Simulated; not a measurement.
# Ir3Ru2: properties of a relaxed candidate, part 3 of 3

Aim: for this structure of Ir3Ru2, compute bands, density of states and charges, tighten the relaxation and test it by its phonons.

DFT PBE, scalar-relativistic, plane waves, PAW.

## (5) Linear response at Γ

The input, input.yaml:

```yaml
crystal:
  lattice:
    - [2.7414455814, 0.0, 0.0]
    - [-1.3707227907, 2.3741615166, 0.0]
    - [0.0, 0.0, 21.8954239442]
  atoms:
    - { symbol: Ru, position: [0.3333333333, 0.6666666667, 0.5] }
    - { symbol: Ru, position: [0.6666666667, 0.3333333333, 0.0] }
    - { symbol: Ru, position: [0.6666666667, 0.3333333333, 0.1991165275] }
    - { symbol: Ru, position: [0.6666666667, 0.3333333333, 0.8008834725] }
    - { symbol: Ir, position: [0.3333333333, 0.6666666667, 0.0994783998] }
    - { symbol: Ir, position: [0.3333333333, 0.6666666667, 0.2977298052] }
    - { symbol: Ir, position: [0.3333333333, 0.6666666667, 0.7022701948] }
    - { symbol: Ir, position: [0.3333333333, 0.6666666667, 0.9005216002] }
    - { symbol: Ir, position: [0.6666666667, 0.3333333333, 0.4013032999] }
    - { symbol: Ir, position: [0.6666666667, 0.3333333333, 0.5986967001] }
basis:
  ecutwfc: 420
kpoints:
  mp_grid: { grid: [18, 18, 2] }
hamiltonian:
  xc: pbe
scf:
  occupations: { method: fermi_dirac, width: 0.15 }
output:
  eigenvalues: true
phonons:
  method: dfpt
  eigenvectors: true
```

Launch:

```console
dft run input.yaml --threads 4 --pin off --max-ram 8192MiB --backend cpu --events-out ev --progress --plain --runs-dir out
```

The log of the run:

```text
Warning: RAYON_NUM_THREADS=4 ignored (pool sized by the plan → 4); use --threads N
band count auto-derived: 101 (N_el = 166.0; filled up to band 83; 100 by the electrons, moments and atoms)
Engine: dft, x86_64-unknown-linux-gnu
Pseudopotentials: kind: paw
Pseudopotential: Ru, paw, valence charge 16, recommended cutoff 420 eV (normal), Ru.paw
Pseudopotential: Ir, paw, valence charge 17, recommended cutoff 420 eV (normal), Ir.paw
Functional definition: PBE
  parameter kappa = 0.804
  parameter beta = 0.06672455060314922
  exchange = pbe_x(kappa = kappa, mu = beta*pi^2/3)
  correlation = pbe_c(beta = beta)
Crystal: 10 atoms, lattice volume = 142.509 Å³
Basis set: ecut = 420 eV, 2791 PW (Γ), exchange–correlation on 40×40×300 points (8 copies of the dense FFT grid, shifted against one another)
Bands: 101, of which v1, the nominal top of the filled ones, is band 83 counted from 1 (82 counted from 0)
Symmetry: 12 space group operations
k-points: 182 of 648 (irreducible under 2 space group operations, time reversal used)
Non-local potential: Ru, projectors of the file, l = 0: 3, l = 1: 2, l = 2: 2, l = 3: 1
Non-local potential: Ir, projectors of the file, l = 0: 3, l = 1: 2, l = 2: 2, l = 3: 1
PAW form: soft (Blöchl's): semilocal exchange-correlation on the pseudo side does not see the compensation charge
PAW one-centre angular grid: Ru, 590 points (default); XC on 64 Gauss nodes
PAW one-centre angular grid: Ir, 590 points (default); XC on 64 Gauss nodes
Initial density: superposition of atomic densities (neutral atoms: chi_scale 0, normalization atom), corrected by the library's trained network
Initial wavefunctions: pseudopotential atomic-orbital guess
Functional: x = pbe(κ = 0.804, μ = 0.2195149727645171), c = pbe(β = 0.06672455060314922)
SCF iter   1: F=—  HF=-95127.147174 eV  |F-HF|=—  |Δ(HF+E_count)|=         —  Δρ=8.47e-3  dr2=6.73e-1  ethr=1.77e-3  ⟨swp⟩=4.9  Hψ=56999  notcnv=0  defer=35
preconditioner: auto → Kerker (q_TF=auto, 2.799 Å⁻¹)  [metal: Δε(μ)=0.004 eV  Ē_g=6.308 eV  σ=0.150 eV  W_gap=0.01  n_scr=60 (ndim 8)  ℏωp=28.8 eV  f_vac=0.000  D(μ)=10.25/eV (n_scr^D=126)]
SCF iter   2: F=—  HF=-95127.162955 eV  |F-HF|=—  |Δ(HF+E_count)|=   1.58e-2  Δρ=4.89e-3  dr2=2.53e-1  ethr=4.06e-4  ⟨swp⟩=1.0  Hψ=21294  notcnv=0  defer=36
SCF iter   3: F=—  HF=-95127.168364 eV  |F-HF|=—  |Δ(HF+E_count)|=   5.41e-3  Δρ=5.12e-4  dr2=6.91e-3  ethr=1.53e-4  ⟨swp⟩=1.0  Hψ=18278  notcnv=0  defer=36
SCF iter   4: F=—  HF=-95127.168263 eV  |F-HF|=—  |Δ(HF+E_count)|=   1.01e-4  Δρ=1.90e-4  dr2=1.46e-3  ethr=4.17e-6  ⟨swp⟩=1.0  Hψ=18278  notcnv=0  defer=36
SCF iter   5: F=—  HF=-95127.168253 eV  |F-HF|=—  |Δ(HF+E_count)|=   1.05e-5  Δρ=9.02e-5  dr2=5.71e-5  ethr=8.82e-7  ⟨swp⟩=1.0  Hψ=18278  notcnv=0  defer=36
SCF iter   6: F=—  HF=-95127.168246 eV  |F-HF|=—  |Δ(HF+E_count)|=   6.88e-6  Δρ=2.05e-5  dr2=3.82e-6  ethr=3.44e-8  ⟨swp⟩=2.0  Hψ=19016  notcnv=0  defer=36
SCF iter   7: F=—  HF=-95127.168252 eV  |F-HF|=—  |Δ(HF+E_count)|=   6.68e-6  Δρ=4.67e-6  dr2=1.54e-7  ethr=2.30e-9  ⟨swp⟩=1.3  Hψ=18429  notcnv=0  defer=36
SCF iter   8: F=—  HF=-95127.168252 eV  |F-HF|=—  |Δ(HF+E_count)|=   6.46e-9  Δρ=1.15e-6  dr2=8.26e-9  ethr=9.29e-11  ⟨swp⟩=1.5  Hψ=18579  notcnv=0  defer=36
SCF iter   9: F=—  HF=-95127.168252 eV  |F-HF|=—  |Δ(HF+E_count)|=  4.07e-10  Δρ=2.31e-7  dr2=7.22e-10  ethr=4.98e-12  ⟨swp⟩=2.3  Hψ=29355  notcnv=0  defer=36
SCF iter  10: F=—  HF=-95127.168252 eV  |F-HF|=—  |Δ(HF+E_count)|=    0.00e0  Δρ=7.12e-8  dr2=1.62e-11  ethr=1.00e-12  ⟨swp⟩=1.1  Hψ=18313  notcnv=0  defer=36
SCF iter  11: F=-95127.168252 eV  HF=-95127.168252 eV  |F-HF|=1.46e-11  |Δ(HF+E_count)|=  1.46e-11  Δρ=1.93e-8  dr2=2.66e-12  ethr=1.00e-12  ⟨swp⟩=6.4  Hψ=69516  notcnv=0
the search or the solves at the SCF's close seem to have found levels that the self-consistency loop had missed (the run counts 3). By its estimate they hold under 1e-12 electrons; where the run keeps them, the occupations were computed again with them
SCF 1 converged in 11 iterations: F = -95127.168252 eV  dr2 = 2.66e-12
DFPT response loops at Γ: preconditioner auto → Kerker (q_TF=auto, 2.799 Å⁻¹) (partly filled bands, converged f_vac=0.000); β = 1.00, the filter's whole step (`scf.mixing.beta` (0.50) is not read by the response loops under this deck's `scf.mixing.preconditioner`; to damp them name `kerker` or `kerker_dos`, under which they read `scf.mixing.beta`, and type it under 1.00, their step now; both keys bind the ground state too); Broyden in place of MSR1
the response loops of the zone centre start from zero, take more passes and end by a threshold: the memory limit or budget leaves too little room for the subspace of the ground state's own states beside the solves, or none could be made (phonons.method)
```

Wall time 63 min (4 threads of Intel Xeon at 2.50GHz (Skylake/Cascade Lake), shared host).

Time ran out before the run ended; nothing from it is used below.

## (6) What came out

The summary covers parts 1 to 3.

| quantity | value |
| --- | --- |
| gap | none (metal) |
| states at the Fermi level | 10.28 per eV per cell |
| Bader charges | Ru +0.19 to +0.22, Ir -0.19 to -0.11 e |

What this shows: There is no gap at this level. Of the projected weight within 0.25 eV of the Fermi level, the largest part is Ir 5d (55 %) and Ru 4d (42 %). Bader charges go up to 0.2 e. Spin-orbit coupling is left out, which matters for the bands of Ir.
